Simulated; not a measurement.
# Cd3O4: a trial structure relaxed, part 3 of 4

Where does Cd3O4 go from the start given, V3S4 type (C2/m, No. 12)?

DFT PBE, scalar-relativistic, plane waves, PAW. Earlier steps stand in the parts before.

## (4) The relaxation

The input, input.yaml:

```yaml
crystal:
  lattice:
    - [5.9363056953, -1.6770518562, 0.0]
    - [5.9363056953, 1.6770518562, 0.0]
    - [-2.7389455102, 0.0, 5.0314907986]
  atoms:
    - { symbol: Cd, position: [0.7061231907, 0.7061231907, 0.7022095159] }
    - { symbol: Cd, position: [0.2938768093, 0.2938768093, 0.2977904841] }
    - { symbol: Cd, position: [0.0, 0.0, 0.0] }
    - { symbol: O, position: [0.1269055408, 0.1269055408, 0.4202355509] }
    - { symbol: O, position: [0.8730944592, 0.8730944592, 0.5797644491] }
    - { symbol: O, position: [0.6437839047, 0.6437839047, 0.0100550462] }
    - { symbol: O, position: [0.3562160953, 0.3562160953, 0.9899449538] }
basis:
  ecutwfc: 420
kpoints:
  mp_grid: { grid: [12, 12, 8] }
hamiltonian:
  xc: pbe
scf:
  occupations: { method: gaussian, width: 0.1 }
output:
  forces: true
  stress: true
  eigenvalues: true
relax:
  adjacent_minimum: "off"
  f_tol: 0.01
  max_steps: 80
  cell: { stress_tol: 0.05 }
```

Started as:

```
> dft run input.yaml --threads 1 --pin off --max-ram 2560MiB --backend cpu --events-out ev --progress --plain --runs-dir out
```

Standard output:

```text
Warning: RAYON_NUM_THREADS=1 ignored (pool sized by the plan → 1); use --threads N
Engine: dft, x86_64-unknown-linux-gnu
Pseudopotentials: kind: paw
Pseudopotential: Cd, paw, valence charge 20, recommended cutoff 420 eV (normal), Cd.paw
Pseudopotential: O, paw, valence charge 6, recommended cutoff 420 eV (normal), O.paw
Functional definition: PBE
  parameter kappa = 0.804
  parameter beta = 0.06672455060314922
  exchange = pbe_x(kappa = kappa, mu = beta*pi^2/3)
  correlation = pbe_c(beta = beta)
Crystal: 7 atoms, lattice volume = 100.182 Å³
Basis set: ecut = 420 eV, 1941 PW (Γ), exchange–correlation on 90×90×80 points (8 copies of the dense FFT grid, shifted against one another)
Bands: 51, of which v1, the nominal top of the filled ones, is band 42 counted from 1 (41 counted from 0)
Symmetry: 4 space group operations
Space group: C2/m (ITA 12), of the structure as read, at distance tolerance 4.6e-5 Å
k-points: 320 of 1152
Non-local potential: Cd, projectors of the file, l = 0: 3, l = 1: 2, l = 2: 2, l = 3: 1
Non-local potential: O, projectors of the file, l = 0: 2, l = 1: 2, l = 2: 1
PAW form: soft (Blöchl's): semilocal exchange-correlation on the pseudo side does not see the compensation charge
PAW one-centre angular grid: Cd, 590 points (default); XC on 64 Gauss nodes
PAW one-centre angular grid: O, 110 points (default); XC on 64 Gauss nodes
Initial density: superposition of atomic densities (neutral atoms: chi_scale 0, normalization atom), corrected by the library's trained network
Initial wavefunctions: pseudopotential atomic-orbital guess
Functional: x = pbe(κ = 0.804, μ = 0.2195149727645171), c = pbe(β = 0.06672455060314922)
SCF iter   1: F=—  HF=-27027.375819 eV  |F-HF|=—  |Δ(HF+E_count)|=         —  Δρ=5.00e-3  dr2=9.22e-3  ethr=1.77e-3  ⟨swp⟩=5.1  Hψ=54700  notcnv=0  defer=324
preconditioner: auto → LDOS  [metal: Δε(μ)=0.001 eV  Ē_g=13.280 eV  σ=0.100 eV  W_gap=0.00  n_scr=38 (ndim 8)  ℏωp=28.7 eV  f_vac=0.113  D(μ)=9.72/eV (n_scr^D=118)  β→1.0]
SCF iter   2: F=—  HF=-27027.375384 eV  |F-HF|=—  |Δ(HF+E_count)|=   4.35e-4  Δρ=1.99e-3  dr2=1.93e-3  ethr=1.10e-5  ⟨swp⟩=2.1  Hψ=26135  notcnv=0  defer=612
SCF iter   3: F=—  HF=-27027.375078 eV  |F-HF|=—  |Δ(HF+E_count)|=   3.06e-4  Δρ=6.54e-4  dr2=6.51e-4  ethr=2.30e-6  ⟨swp⟩=1.2  Hψ=16973  notcnv=0  defer=612
SCF iter   4: F=—  HF=-27027.375016 eV  |F-HF|=—  |Δ(HF+E_count)|=   6.15e-5  Δρ=3.46e-4  dr2=1.70e-4  ethr=7.75e-7  ⟨swp⟩=1.1  Hψ=16534  notcnv=0  defer=612
SCF iter   5: F=—  HF=-27027.374979 eV  |F-HF|=—  |Δ(HF+E_count)|=   3.70e-5  Δρ=1.08e-4  dr2=1.44e-5  ethr=2.03e-7  ⟨swp⟩=2.1  Hψ=20950  notcnv=0  defer=612
SCF iter   6: F=—  HF=-27027.375065 eV  |F-HF|=—  |Δ(HF+E_count)|=   8.55e-5  Δρ=2.58e-5  dr2=8.20e-7  ethr=1.72e-8  ⟨swp⟩=2.1  Hψ=23108  notcnv=0  defer=612
SCF iter   7: F=—  HF=-27027.375065 eV  |F-HF|=—  |Δ(HF+E_count)|=   1.41e-7  Δρ=9.90e-6  dr2=1.21e-7  ethr=9.76e-10  ⟨swp⟩=2.0  Hψ=21766  notcnv=0  defer=612
SCF iter   8: F=-27027.375065 eV  HF=-27027.375065 eV  |F-HF|=3.34e-8  |Δ(HF+E_count)|=   1.31e-8  Δρ=4.87e-6  dr2=3.65e-8  ethr=1.19e-10  ⟨swp⟩=8.5  Hψ=56701  notcnv=0
SCF 1 converged in 8 iterations: F = -27027.375065 eV  dr2 = 3.65e-8
relax step   1: F+E_penalty+E_count = -27027.37506478 eV  Δ(F+E_penalty+E_count) = +0.000e0 eV  max|allowed force component| = 3.808e-2 eV/Å  Δτ_max = 0.0000 Å  P = +0.044 GPa  Ω = 100.182 Å³  (8 SCF iters, dr2 threshold 1.00e-7 eV, accepted)
Crystal: 7 atoms, lattice volume = 100.215 Å³
Basis set: ecut = 420 eV, 1949 PW (Γ), exchange–correlation on 90×90×80 points (8 copies of the dense FFT grid, shifted against one another)
Initial density: handed on by an earlier stage of this run
Initial wavefunctions: those handed on with the density
iter 1 solved again at ethr=1.54e-7 eV; its pass at ethr=3.10e-3 eV (dr2=1.29e-4 eV) is discarded
SCF iter   1: F=—  HF=-27027.375366 eV  |F-HF|=—  |Δ(HF+E_count)|=         —  Δρ=4.57e-4  dr2=1.11e-4  ethr=1.54e-7  ⟨swp⟩=2.1  Hψ=62937  notcnv=0
preconditioner: auto → LDOS  [metal: Δε(μ)=0.001 eV  Ē_g=13.273 eV  σ=0.100 eV  W_gap=0.00  n_scr=38 (ndim 8)  ℏωp=28.7 eV  f_vac=0.113  D(μ)=10.00/eV (n_scr^D=130)  β→1.0]
SCF iter   2: F=—  HF=-27027.375342 eV  |F-HF|=—  |Δ(HF+E_count)|=   2.39e-5  Δρ=2.17e-4  dr2=5.21e-5  ethr=1.32e-7  ⟨swp⟩=2.0  Hψ=27919  notcnv=0
SCF iter   3: F=—  HF=-27027.375325 eV  |F-HF|=—  |Δ(HF+E_count)|=   1.70e-5  Δρ=5.82e-5  dr2=5.03e-6  ethr=6.21e-8  ⟨swp⟩=2.0  Hψ=24679  notcnv=0
SCF iter   4: F=—  HF=-27027.375325 eV  |F-HF|=—  |Δ(HF+E_count)|=   4.77e-7  Δρ=3.50e-5  dr2=1.97e-6  ethr=5.99e-9  ⟨swp⟩=2.2  Hψ=23588  notcnv=0
SCF iter   5: F=—  HF=-27027.375324 eV  |F-HF|=—  |Δ(HF+E_count)|=   2.87e-7  Δρ=1.55e-5  dr2=3.63e-7  ethr=2.35e-9  ⟨swp⟩=1.0  Hψ=16320  notcnv=0
SCF iter   6: F=-27027.375324 eV  HF=-27027.375324 eV  |F-HF|=1.17e-8  |Δ(HF+E_count)|=   6.09e-8  Δρ=3.89e-6  dr2=1.76e-8  ethr=2.93e-10  ⟨swp⟩=4.0  Hψ=45448  notcnv=0
SCF 2 converged in 6 iterations: F = -27027.375324 eV  dr2 = 1.76e-8
relax step   2: F+E_penalty+E_count = -27027.37532414 eV  Δ(F+E_penalty+E_count) = -2.594e-4 eV  max|allowed force component| = 2.428e-2 eV/Å  Δτ_max = 0.0038 Å  P = -0.013 GPa  Ω = 100.215 Å³  energy of the carried Pulay correction = -1.091e-4 eV  (6 SCF iters, dr2 threshold 2.46e-7 eV, accepted)
Crystal: 7 atoms, lattice volume = 100.205 Å³
iter 1 solved again at ethr=4.65e-7 eV; its pass at ethr=3.10e-3 eV (dr2=3.90e-4 eV) is discarded
SCF iter   1: F=—  HF=-27027.375474 eV  |F-HF|=—  |Δ(HF+E_count)|=         —  Δρ=6.70e-4  dr2=3.87e-4  ethr=4.65e-7  ⟨swp⟩=2.1  Hψ=61301  notcnv=0
preconditioner: auto → LDOS  [metal: Δε(μ)=0.000 eV  Ē_g=13.275 eV  σ=0.100 eV  W_gap=0.00  n_scr=38 (ndim 8)  ℏωp=28.7 eV  f_vac=0.113  D(μ)=10.00/eV (n_scr^D=130)  β→1.0]
SCF iter   2: F=—  HF=-27027.375463 eV  |F-HF|=—  |Δ(HF+E_count)|=   1.12e-5  Δρ=3.66e-4  dr2=1.26e-4  ethr=4.61e-7  ⟨swp⟩=2.0  Hψ=22442  notcnv=0
SCF iter   3: F=—  HF=-27027.375447 eV  |F-HF|=—  |Δ(HF+E_count)|=   1.66e-5  Δρ=1.95e-4  dr2=7.36e-5  ethr=1.51e-7  ⟨swp⟩=2.0  Hψ=24260  notcnv=0
SCF iter   4: F=—  HF=-27027.375422 eV  |F-HF|=—  |Δ(HF+E_count)|=   2.50e-5  Δρ=1.36e-4  dr2=2.46e-5  ethr=8.76e-8  ⟨swp⟩=1.0  Hψ=16320  notcnv=0
SCF iter   5: F=—  HF=-27027.375517 eV  |F-HF|=—  |Δ(HF+E_count)|=   9.52e-5  Δρ=2.92e-5  dr2=1.45e-6  ethr=2.93e-8  ⟨swp⟩=1.0  Hψ=16320  notcnv=0
SCF iter   6: F=—  HF=-27027.375517 eV  |F-HF|=—  |Δ(HF+E_count)|=   8.70e-8  Δρ=6.44e-6  dr2=6.13e-8  ethr=1.73e-9  ⟨swp⟩=1.0  Hψ=16334  notcnv=0
SCF iter   7: F=-27027.375517 eV  HF=-27027.375517 eV  |F-HF|=1.43e-8  |Δ(HF+E_count)|=  4.80e-10  Δρ=3.29e-6  dr2=1.65e-8  ethr=4.38e-11  ⟨swp⟩=4.0  Hψ=47205  notcnv=0
SCF 3 converged in 7 iterations: F = -27027.375517 eV  dr2 = 1.65e-8
relax step   3: F+E_penalty+E_count = -27027.37551668 eV  Δ(F+E_penalty+E_count) = -1.925e-4 eV  max|allowed force component| = 6.953e-3 eV/Å  Δτ_max = 0.0029 Å  P = -0.005 GPa  Ω = 100.205 Å³  energy of the carried Pulay correction = -7.470e-5 eV  (7 SCF iters, dr2 threshold 3.68e-8 eV, accepted)
Initial wavefunctions: pseudopotential atomic-orbital guess (no wavefunctions were taken with the density)
iter 1 solved again at ethr=8.77e-8 eV; its pass at ethr=3.10e-3 eV (dr2=7.36e-5 eV) is discarded
SCF iter   1: F=—  HF=-27027.375512 eV  |F-HF|=—  |Δ(HF+E_count)|=         —  Δρ=4.91e-5  dr2=1.05e-7  ethr=8.77e-8  ⟨swp⟩=3.0  Hψ=95769  notcnv=0
preconditioner: auto → LDOS  [metal: Δε(μ)=0.001 eV  Ē_g=13.277 eV  σ=0.100 eV  W_gap=0.01  n_scr=38 (ndim 8)  ℏωp=28.7 eV  f_vac=0.113  D(μ)=10.01/eV (n_scr^D=130)  β→1.0]
SCF iter   2: F=—  HF=-27027.375638 eV  |F-HF|=—  |Δ(HF+E_count)|=   1.26e-4  Δρ=5.24e-6  dr2=1.54e-8  ethr=1.25e-10  ⟨swp⟩=2.0  Hψ=28955  notcnv=0
SCF iter   3: F=—  HF=-27027.375638 eV  |F-HF|=—  |Δ(HF+E_count)|=   1.90e-9  Δρ=2.08e-6  dr2=4.43e-9  ethr=1.84e-11  ⟨swp⟩=2.0  Hψ=26005  notcnv=0
SCF iter   4: F=—  HF=-27027.375638 eV  |F-HF|=—  |Δ(HF+E_count)|=   2.03e-9  Δρ=1.18e-6  dr2=1.89e-9  ethr=5.27e-12  ⟨swp⟩=2.5  Hψ=23060  notcnv=0
SCF iter   5: F=—  HF=-27027.375638 eV  |F-HF|=—  |Δ(HF+E_count)|=  7.28e-10  Δρ=1.02e-6  dr2=1.12e-9  ethr=2.25e-12  ⟨swp⟩=2.1  Hψ=21647  notcnv=0
SCF iter   6: F=—  HF=-27027.375638 eV  |F-HF|=—  |Δ(HF+E_count)|=   1.77e-9  Δρ=2.74e-7  dr2=9.74e-11  ethr=1.34e-12  ⟨swp⟩=2.9  Hψ=25149  notcnv=0
SCF iter   7: F=-27027.375638 eV  HF=-27027.375638 eV  |F-HF|=7.28e-12  |Δ(HF+E_count)|=  1.27e-10  Δρ=7.77e-8  dr2=9.73e-12  ethr=1.00e-12  ⟨swp⟩=4.0  Hψ=48421  notcnv=0
SCF 4 converged in 7 iterations: F = -27027.375638 eV  dr2 = 9.73e-12
relax step   4: F+E_penalty+E_count = -27027.37563783 eV  Δ(F+E_penalty+E_count) = -1.212e-4 eV  max|allowed force component| = 7.079e-3 eV/Å  Δτ_max = 0.0000 Å  P = -0.003 GPa  Ω = 100.205 Å³  stress off target by 3.52e-2 GPa  SCF on the basis re-selected at this cell (its energy is not comparable with the rows above)  (7 SCF iters)
basis re-selected at this cell: Δ(F+E_penalty+E_count) = -1.212e-4 eV, ΔP = +0.001 GPa vs the last step (what re-selecting the basis moved, of the pressure what is left beyond the Pulay correction that the steps carried, after the strain that the cell walked since its last selection, with what the two solves' SCF thresholds leave and, on support functions, any second-order correction that the steps lacked; it is no measure of the basis error at this ecutwfc). This SCF's stress stands 3.52e-2 GPa from its target on what of the cell is left free (relax.cell.stress_tol is 5.00e-2 GPa) and its largest allowed force component is 7.08e-3 eV/Å (relax.f_tol is 1.00e-2 eV/Å): within both
SCF converged after 7 iterations
Free energy (F): -27027.375638 eV
Harris-Foulkes:  -27027.375638 eV  (|F-HF|=7.28e-12)
Internal energy: -27027.325612 eV  (E = F + TS)
E sigma→0 (E₀):  -27027.350625 eV
Entropy (-TS):   -0.050026 eV (-7.147 meV/atom)
Fermi energy:    8.890921 eV
--- Per-component energies (eV) ---
  E_band       = -1318.659247
  E_kinetic    = 2202.947966
  E_local      = -11221.074481  (includes V_loc(G=0)·N_el)
  E_nonlocal   = 298.453559
  E_hartree    = 5099.869078
  E_xc         = -820.879504
  E_vxc        = -1035.545110  (∫ρ·V_xc dr)
  E_paw        = -12881.713321  (= ΣΔE_a)
  E_vpaw       = -1763.188715  (= ΣTr[D̂ρ^β])
  E_aug_tail   = 0.009380  (compensation charges beyond the density's cutoff)
  E_ewald      = -9704.938289
  E_smearing   = -0.050026  (= −TS)
  E_closure    = 0.000000  (closes the sum)
  Σ components = -27027.375638   (vs F -27027.375638, Δ=0.00e0)
--- Forces (eV/Å), atoms counted from 1 ---
  atom   1  Cd    -0.00412392    -0.00000000     0.00707865
  atom   2  Cd     0.00412392     0.00000000    -0.00707865
  atom   3  Cd    -0.00000000     0.00000000    -0.00000000
  atom   4  O      0.00658337     0.00000000    -0.00583623
  atom   5  O     -0.00658337    -0.00000000     0.00583623
  atom   6  O     -0.00225166     0.00000000    -0.00613162
  atom   7  O      0.00225166    -0.00000000     0.00613162
  max |Σ_I F_I| component: 1.73e-18 eV/Å
--- Stress (GPa, compression-positive) ---
       -0.011100       0.000000       0.018319
        0.000000       0.022598       0.000000
        0.018319       0.000000      -0.021236
  P = ⅓ Tr σ = -0.0032 GPa (-0.032 kbar)
--- Band table (eV; the first three rows and the last of 320) ---
  k-point 0: bands = ["-91.5639", "-91.2737", "-91.2733", "-52.6686", "-52.6292", "-52.6121", "-52.3781", "-52.3777", "-52.3666", "-52.3647", "-52.3252", "-52.3181", "-8.1842", "-7.4455", "-7.3887", "-7.2871", "1.6275", "2.0041", "2.0204", "2.1366", "2.1848", "2.3338", "2.3576", "2.3867", "2.5886", "2.6964", "2.7467", "2.8082", "2.8793", "2.9625", "3.0107", "5.2053", "5.2293", "6.2709", "7.6492", "7.7369", "7.9392", "8.2412", "8.3088", "8.3487", "8.4913", "8.9667", "9.1009", "10.4064", "14.8473", "15.5523", "15.8143", "17.9415", "18.6091", "18.7627", "22.0575"]
  k-point 1: bands = ["-91.5639", "-91.2737", "-91.2734", "-52.6686", "-52.6292", "-52.6121", "-52.3782", "-52.3777", "-52.3665", "-52.3647", "-52.3249", "-52.3183", "-8.1539", "-7.4629", "-7.4259", "-7.2675", "1.6265", "2.0039", "2.0071", "2.1070", "2.1725", "2.2794", "2.3975", "2.4493", "2.5813", "2.6972", "2.7419", "2.8386", "2.8655", "2.9655", "2.9972", "5.2291", "5.3658", "6.3317", "7.5683", "7.6012", "7.9260", "7.9637", "8.2619", "8.4723", "8.5471", "8.8839", "9.0676", "10.7727", "14.9056", "15.4888", "15.7390", "17.9593", "18.5898", "19.0958", "21.8530"]
  k-point 2: bands = ["-91.5639", "-91.2736", "-91.2734", "-52.6686", "-52.6292", "-52.6121", "-52.3783", "-52.3776", "-52.3663", "-52.3649", "-52.3242", "-52.3190", "-8.0677", "-7.5223", "-7.4910", "-7.2409", "1.6085", "1.9679", "1.9893", "2.0797", "2.1451", "2.2748", "2.4266", "2.5082", "2.6097", "2.6899", "2.7495", "2.8351", "2.9092", "2.9539", "2.9676", "5.3056", "5.7277", "6.4601", "7.0510", "7.5433", "7.6819", "7.9827", "8.1362", "8.4104", "8.6476", "8.7624", "9.0058", "11.5689", "14.9424", "15.1453", "15.8028", "18.0704", "18.7431", "19.7436", "21.3173"]
  k-point 319: bands = ["-91.5639", "-91.2736", "-91.2735", "-52.6686", "-52.6292", "-52.6121", "-52.3782", "-52.3777", "-52.3658", "-52.3654", "-52.3226", "-52.3206", "-7.9743", "-7.5803", "-7.4797", "-7.2984", "1.6314", "1.9342", "2.0686", "2.1544", "2.1935", "2.2280", "2.3076", "2.4444", "2.4710", "2.7149", "2.7519", "2.8171", "2.8847", "2.9619", "3.0619", "5.6148", "5.6343", "6.7940", "6.9459", "7.5279", "7.6075", "7.7469", "8.0964", "8.1872", "8.5697", "8.7867", "8.8930", "13.2261", "13.3432", "15.7510", "15.9033", "18.4772", "19.1397", "19.2415", "19.9912"]
--- Relaxed structure (3 steps of the walk, 3 accepted, 1 SCFs on fresh bases) ---
  F+E_penalty+E_count = -27027.37563783 eV   max|allowed force component| = 7.079e-3 eV/Å   (the final SCF, on the basis selected at the relaxed cell)
  cell:  # Å, volume = 100.2046 Å³
    - [5.925692033614909, -1.6819801974943747, 0.005487480916195718]
    - [5.925692033614909, 1.6819801974943747, 0.005487480916195718]
    - [-2.7293974084569634, 5.249842418643929e-34, 5.024344583641787]
  atoms:
    - { symbol: Cd, position: [0.7057888834722243, 0.7057888834722243, 0.7017045884643583] }
    - { symbol: Cd, position: [0.29421111652777554, 0.29421111652777554, 0.29829541153564154] }
    - { symbol: Cd, position: [-6.985799764194565e-21, -6.985799764194565e-21, -2.4626661296311225e-20] }
    - { symbol: O, position: [0.12669405553201052, 0.12669405553201052, 0.4196119761632984] }
    - { symbol: O, position: [0.8733059444679893, 0.8733059444679893, 0.5803880238367016] }
    - { symbol: O, position: [0.6439205350202224, 0.6439205350202224, 0.010490380840949885] }
    - { symbol: O, position: [0.3560794649797777, 0.3560794649797777, 0.9895096191590502] }
```

Wall time 10 min (1 thread of an x86-64 CPU, shared host); peak memory 1.2 GiB.

The steps of the relaxation:

```
step  energy from step 1 (eV/cell)  largest force component (eV/Å)  pressure (GPa)  volume (Å³)
   1                        0.0000                          0.0381            0.04       100.18
   2                       -0.0003                          0.0243           -0.01       100.22
   3                       -0.0005                          0.0070            0.00       100.20
   4                       -0.0006                          0.0071            0.00       100.20
```

Step 1 is the start. Step 4 repeats the geometry before it on a plane-wave basis chosen anew for that cell, so its energy need not be comparable with the rows above.

Lengths and angles in the start's conventional setting:

|  | before | after | change |
| --- | --- | --- | --- |
| a (Å) | 11.873 | 11.851 | -0.2 % |
| b (Å) | 3.354 | 3.364 | +0.3 % |
| c (Å) | 5.729 | 5.718 | -0.2 % |
| β (°) | 118.56 | 118.46 | -0.1 % |
| volume (Å³/atom) | 14.31 | 14.31 | 0.0 % |
| shortest distance (Å) | 2.144 | 2.140 | -0.2 % |
| space group (0.01 Å) | C2/m | C2/m | same |

The run keeps the 4 symmetry operations of the start, so it could not have lowered the symmetry.

[end of part 3 of 4]
